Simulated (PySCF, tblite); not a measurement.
**C₅H₁₀BFS: geometry, infrared bands and NMR shifts**

Aim: predict the infrared bands and NMR shifts of C₅H₁₀BFS (`[BH3-][S@@+](C)CC#CCF`).

Computed with tblite 0.8.0 and PySCF 2.14.0, with density-fitted response routines of our own, on a single molecule in the gas phase. Atoms are numbered from 0 throughout.

### 1 Starting geometry

18 atoms, charge 0, multiplicity 1; geometry from: force field or distance geometry start.

Bonds of the start (Å): B0–S1 1.85, S1–C2 1.78, S1–C3 1.78, C3–C4 1.46, C4–C5 1.20, C5–C6 1.47, C6–F7 1.38, B0–H8 1.19, B0–H9 1.20, B0–H10 1.19, C2–H11 1.11, C2–H12 1.10, C2–H13 1.12, C3–H14 1.11, C3–H15 1.13, C6–H16 1.12, C6–H17 1.11.

### 2 Relaxing the molecule with GFN2-xTB

Job settings and geometry (Å):

```
{"job": {"kind": "relax", "xc": "GFN2-xTB", "basis": "xTB"}, "charge": 0, "multiplicity": 1}
B     -3.032900    -0.502700    -0.077900
S     -1.296400    -0.012400    -0.472400
C     -1.042700     1.703200    -0.087300
C     -0.170900    -1.008900     0.484100
C      1.206800    -0.742100     0.091800
C      2.337400    -0.510600    -0.254800
C      3.718900    -0.225000    -0.665200
F      3.803800     1.065300    -1.149100
H     -3.248200    -0.335600     1.084200
H     -3.792900     0.169400    -0.713500
H     -3.208300    -1.649500    -0.350600
H     -1.223700     1.877700     0.993900
H     -0.021200     2.004600    -0.345200
H     -1.764400     2.315500    -0.681200
H     -0.397000    -2.080900     0.323400
H     -0.293200    -0.782400     1.583200
H      4.394100    -0.328900     0.216300
H      4.022100    -0.950300    -1.451400
```

Launch:

```bash
> OMP_NUM_THREADS=1 python probes_run.py task.json out
```

The driver reads the jobs from task.json and runs them one after another.

**Question.** This job is followed by: GFN2-xTB harmonic vibrations, gas phase; GIAO PBE0/pcSseg-1 NMR shielding, non-relativistic, gas phase. What will the session give for the following? strongest single infrared mode (GFN2-xTB); zero-point energy (GFN2-xTB); ¹³C shifts against TMS (PBE0/pcSseg-1); ¹H shifts against TMS (PBE0/pcSseg-1, means over atoms taken as alike); ¹¹B shifts against BF3·OEt2 (PBE0/pcSseg-1); ³³S shifts against CS2 (PBE0/pcSseg-1); ¹⁹F shifts against CFCl3 (PBE0/pcSseg-1).

As calculated:

| quantity | value |
| --- | --- |
| strongest single infrared mode (GFN2-xTB) | 1099 cm⁻¹, 209 km/mol |
| zero-point energy (GFN2-xTB) | 84.3 kcal/mol |
| ¹³C shifts against TMS (PBE0/pcSseg-1) | 91.3, 89.7, 73.7, 39.3, 30.6 ppm |
| ¹H shifts against TMS (PBE0/pcSseg-1, means over atoms taken as alike) | 5.41, 5.39, 3.52, 3.05, 2.36, 1.84 ppm |
| ¹¹B shifts against BF3·OEt2 (PBE0/pcSseg-1) | -24.3 ppm |
| ³³S shifts against CS2 (PBE0/pcSseg-1) | 45 ppm |
| ¹⁹F shifts against CFCl3 (PBE0/pcSseg-1) | -248.0 ppm |

Relaxing lowered the energy by 0.520 eV in 110 steps; the close pair that moved most is B0–S1, from 1.847 to 1.969 Å. All 48 modes are real, so the xTB geometry is a minimum. The strongest single mode, at 1099 cm⁻¹, is carried by H8, H10, H9, H14. GFN2-xTB is a fitted tight-binding method: band positions and strengths are rough. Its intensities can rank the bands wrongly. At PBE0/pcSseg-1: The widest tensor belongs to S1: span 293 ppm, with a paramagnetic part of -598 ppm.

Wall time with 18 atoms in the input: PBE0/pcSseg-1 NMR shielding in PySCF, 57 s, on one thread of Arm Neoverse N1. The hosts were shared, so the times are rough.
